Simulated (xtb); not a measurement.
**C2H7FGa− (SMILES [CH3][GaH-]([CH3])[F]) at GFN0-xTB**

Aim: the energy change on altering one bond length of C2H7FGa− at GFN0-xTB, from 2 runs. 

The calculation is run with xtb 6.7.1.

2 further runs of the same task are left out: 2 set aside as unsound or not needed.

## 1. The molecule

C2H7FGa− has 11 atoms, charge -1, and is taken as a singlet. SMILES: `[CH3][GaH-]([CH3])[F]`. Geometry: a GFN2-xTB relaxation, a rough one for these elements and not checked as a minimum.

Bond lengths: C1–Ga2 2.050 Å, Ga2–C3 2.049 Å, Ga2–F4 1.817 Å, C1–H5 1.096 Å, C1–H6 1.097 Å, C1–H7 1.098 Å, Ga2–H8 1.586 Å, C3–H9 1.098 Å, C3–H10 1.096 Å, C3–H11 1.096 Å. Some angles: C1–Ga2–C3 114.3°, C1–Ga2–F4 106.6°, C3–Ga2–F4 106.6°, C1–Ga2–H8 112.8°, C3–Ga2–H8 112.8°, F4–Ga2–H8 102.6°, Ga2–C1–H5 113.0°, Ga2–C1–H6 113.4°, Ga2–C1–H7 111.0°, Ga2–C3–H9 111.1°.

## 2. Energy and gradient at GFN0-xTB

File .CHRG:

```
-1
```

File .UHF:

```
0
```

File input.xyz:

```xyz
11
C2H7FGa
C     -1.05909     1.32679    -0.46992
Ga    -0.39111    -0.59493    -0.22092
C      1.37683    -0.74849     0.80431
F     -0.08611    -1.25836    -1.88451
H     -1.96741     1.38841    -1.08081
H     -1.28722     1.83476     0.47470
H     -0.30565     1.94353    -0.97687
H     -1.51206    -1.56709     0.33797
H      2.16597    -0.15787     0.32109
H      1.31370    -0.38959     1.83844
H      1.75215    -1.77716     0.85652
```

Run with:

```console
$ xtb input.xyz --json --grad --gfn0 > run.log
```

Output:

```text
* xtb version 6.7.1
[...]
[WARNING] Please study the warnings concerning your input carefully
-1- prog_main_parseArguments: The use of '--gfn0' is discouraged, please use '--gfn 0' next time
########################################################################
[...]
          :  # basis functions                  36          :
[...]
          :  # electrons                        26          :
[...]
 Zeroth order Hamiltonian       ...        0 min,  0.001 sec ( 13.019%)
[...]
         ::                     SUMMARY                     ::
         :::::::::::::::::::::::::::::::::::::::::::::::::::::
         :: total energy             -14.715073451101 Eh    ::
         :: gradient norm              0.009703338210 Eh/a0 ::
         :: HOMO-LUMO gap              6.938038340530 eV    ::
         ::.................................................::
         :: H0 energy                -13.652744088592 Eh    ::
         :: repulsion energy           0.118474551399 Eh    ::
         :: electrostat energy        -1.178045669842 Eh    ::
         :: -> Gsolv                   0.000000000000 Eh    ::
         ::    -> Gsasa                0.000000000000 Eh    ::
         ::    -> Gshift               0.000000000000 Eh    ::
         :: dispersion energy         -0.002758244066 Eh    ::
         :: short-range corr.         -0.000000000000 Eh    ::
         :: add. restraining           0.000000000000 Eh    ::
         :: total charge              -1.000000000000 e     ::
         :::::::::::::::::::::::::::::::::::::::::::::::::::::
[...]
        13        2.0000           -0.4165925             -11.3361 (HOMO)
        14                         -0.1616243              -4.3980 (LUMO)
[...]
     #   Z          covCN         q      C6AA      α(0)
     1   6 C        3.621    -0.478    35.695     8.704
     2  31 Ga       3.285     0.412   243.083    34.143
     3   6 C        3.621    -0.478    35.697     8.704
     4   9 F        0.690    -0.350    12.963     4.149
     5   1 H        0.924     0.006     2.957     2.689
     6   1 H        0.924     0.004     2.985     2.702
     7   1 H        0.924     0.019     2.743     2.590
     8   1 H        0.895    -0.166     8.561     4.579
     9   1 H        0.924     0.019     2.743     2.590
    10   1 H        0.924     0.004     2.986     2.702
    11   1 H        0.924     0.006     2.955     2.688
[...]
          | TOTAL ENERGY              -14.715073451101 Eh   |
          | GRADIENT NORM               0.009703338210 Eh/α |
          | HOMO-LUMO GAP               6.938038340530 eV   |
           -------------------------------------------------
[...]
```

Standard error:

```text
normal termination of xtb
```

Run time: 0.059 s. Hardware: 1 thread of Intel Xeon Platinum 8259CL at 2.50GHz (Skylake/Cascade Lake), shared host.

## 3. The distorted shape

.CHRG is that of step 2.

.UHF is that of step 2.

File coord:

```
$coord angs
    -1.0085870     1.0396780    -1.2972020  C
    -0.3406070    -0.8820420    -1.0482020  Ga
     1.4273330    -1.0356020    -0.0229720  C
    -0.0356070    -1.5454720    -2.7117920  F
    -1.9169070     1.1012980    -1.9080920  H
    -1.2367170     1.5476480    -0.3525820  H
    -0.2551470     1.6564180    -1.8041520  H
    -1.4615570    -1.8542020    -0.4893120  H
     2.2164730    -0.4449820    -0.5061920  H
     1.3137000    -0.3895900     1.8384400  H
     1.8026530    -2.0642720     0.0292380  H
$end
```

Run with:

```console
$ xtb coord --gfn 0 --grad -P 1 > xtb.out
```

Output:

```text
* xtb version 6.7.1
[...]
          :  # basis functions                  36          :
[...]
          :  # electrons                        26          :
[...]
 Zeroth order Hamiltonian       ...        0 min,  0.001 sec ( 11.311%)
[...]
         ::                     SUMMARY                     ::
         :::::::::::::::::::::::::::::::::::::::::::::::::::::
         :: total energy             -14.625280908254 Eh    ::
         :: gradient norm              0.056109973247 Eh/a0 ::
         :: HOMO-LUMO gap              2.123180069024 eV    ::
         ::.................................................::
         :: H0 energy                -13.529943732709 Eh    ::
         :: repulsion energy           0.100434600358 Eh    ::
         :: electrostat energy        -1.192705222158 Eh    ::
         :: -> Gsolv                   0.000000000000 Eh    ::
         ::    -> Gsasa                0.000000000000 Eh    ::
         ::    -> Gshift               0.000000000000 Eh    ::
         :: dispersion energy         -0.003066553744 Eh    ::
         :: short-range corr.         -0.000000000000 Eh    ::
         :: add. restraining           0.000000000000 Eh    ::
         :: total charge              -1.000000000000 e     ::
         :::::::::::::::::::::::::::::::::::::::::::::::::::::
[...]
        13        2.0000           -0.4173015             -11.3554 (HOMO)
        14                         -0.3392761              -9.2322 (LUMO)
[...]
     #   Z          covCN         q      C6AA      α(0)
     1   6 C        3.621    -0.472    35.501     8.680
     2  31 Ga       3.285     0.451   241.978    34.065
     3   6 C        2.697    -0.515    46.635    11.141
     4   9 F        0.690    -0.346    12.915     4.141
     5   1 H        0.924     0.011     2.874     2.651
     6   1 H        0.924     0.019     2.751     2.594
     7   1 H        0.924     0.027     2.624     2.533
     8   1 H        0.895    -0.152     7.822     4.377
     9   1 H        0.924     0.060     2.200     2.320
    10   1 H        0.000    -0.131    16.931     7.524
    11   1 H        0.924     0.048     2.349     2.397
[...]
          | TOTAL ENERGY              -14.625280908254 Eh   |
          | GRADIENT NORM               0.056109973247 Eh/α |
          | HOMO-LUMO GAP               2.123180069024 eV   |
           -------------------------------------------------
[...]
```

Standard error:

```text
normal termination of xtb
```

Run time: 0.055 s. Hardware: 1 thread of Intel Xeon Platinum 8259CL at 2.50GHz (Skylake/Cascade Lake), shared host.

## 4. Outcome

Level: GFN0-xTB.

| quantity | value |
| --- | --- |
| first shape: total energy | -14.71507 Eh |
| first shape: HOMO energy | -11.34 eV |
| first shape: LUMO energy | -4.40 eV |
| first shape: HOMO–LUMO gap | 6.94 eV |
| first shape: dispersion energy | -7.24 kJ/mol |
| first shape: largest force on an atom | 0.235 eV/Å |
| first shape: mean polarisability (D4 model) | 76.2 bohr³ |
| distorted shape: total energy | -14.62528 Eh |
| distorted shape: HOMO energy | -11.36 eV |
| distorted shape: LUMO energy | -9.23 eV |
| distorted shape: HOMO–LUMO gap | 2.12 eV |
| distorted shape: dispersion energy | -8.05 kJ/mol |
| distorted shape: largest force on an atom | 2.474 eV/Å |
| distorted shape: mean polarisability (D4 model) | 82.4 bohr³ |
| energy change with the C3–H10 bond stretched from 1.096 to 1.974 Å | 2.443 eV |

What this shows: With the C3–H10 bond stretched from 1.096 to 1.974 Å the energy rises by 2.44 eV (56 kcal/mol). The first shape isn't relaxed at this level, so the change isn't measured from a minimum.
